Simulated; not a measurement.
# MgSi: the cost of one run

Program: an electronic-structure code. Level of theory: DFT PBE, scalar-relativistic, plane waves, PAW. These are calculated values, not measurements.

1 further run of the same task is left out (set aside as unsound or not needed).

**1. The structure to begin with**

Symmetry: Cmcm, No. 63, orthorhombic system. The conventional cell has a = 5.028 Å, b = 11.929 Å, c = 4.131 Å, α = 90.00°, β = 90.00°, γ = 90.00°. Ba (site symmetry m2m) has 7 Si at 3.38 to 3.55 Å as nearest neighbours. Si (site symmetry m2m) has 2 Si at 2.54 Å and 7 Ba at 3.38 to 3.55 Å as nearest neighbours.

Structure file:

```cif
data_structure
_symmetry_space_group_name_H-M 'Cmcm'
_symmetry_Int_Tables_number 63
_cell_length_a 5.0280
_cell_length_b 11.9290
_cell_length_c 4.1310
_cell_angle_alpha 90.000
_cell_angle_beta 90.000
_cell_angle_gamma 90.000
_cell_volume 247.77
loop_
_atom_site_label
_atom_site_type_symbol
_atom_site_symmetry_multiplicity
_atom_site_Wyckoff_symbol
_atom_site_fract_x
_atom_site_fract_y
_atom_site_fract_z
_atom_site_occupancy
Ba1 Ba 4 c 0.00000 0.14000 0.75000 1
Si1 Si 4 c 0.00000 0.43800 0.75000 1
```

The structure comes from the Crystallography Open Database.

**2. Substitution of an element, cell strained: Ba → Mg, first probe**

What differs from the listed cell: Mg takes all sites of Ba, and lengths are scaled by 0.864 as a first guess of the size; strain xx, yy, zz, yz, xz, xy = -3.0, -3.0, -3.0, +0.0, +0.0, +0.0 %.

Contents of input.yaml:

```yaml
crystal:
  lattice:
    - [2.1066932566, -4.9981590808, 0.0]
    - [2.1066932566, 4.9981590808, 0.0]
    - [0.0, 0.0, 3.461714337]
  atoms:
    - { symbol: Mg, position: [0.86, 0.14, 0.25] }
    - { symbol: Mg, position: [0.14, 0.86, 0.75] }
    - { symbol: Si, position: [0.562, 0.438, 0.25] }
    - { symbol: Si, position: [0.438, 0.562, 0.75] }
basis:
  ecutwfc: 420
kpoints:
  mp_grid: { grid: [6, 6, 6] }
hamiltonian:
  xc: pbe
scf:
  occupations: { method: gaussian, width: 0.1 }
output:
  forces: true
  stress: true
  eigenvalues: true
```

Run with:

```bash
> dft run input.yaml --threads 1 --pin off --max-ram 2560MiB --backend cpu --events-out ev --progress --plain --runs-dir out
```

What time and memory should one allow on 1 thread of Intel Xeon 6975P-C (Granite Rapids), shared host?

About 1.8 s, with a peak of 0.38 GiB.
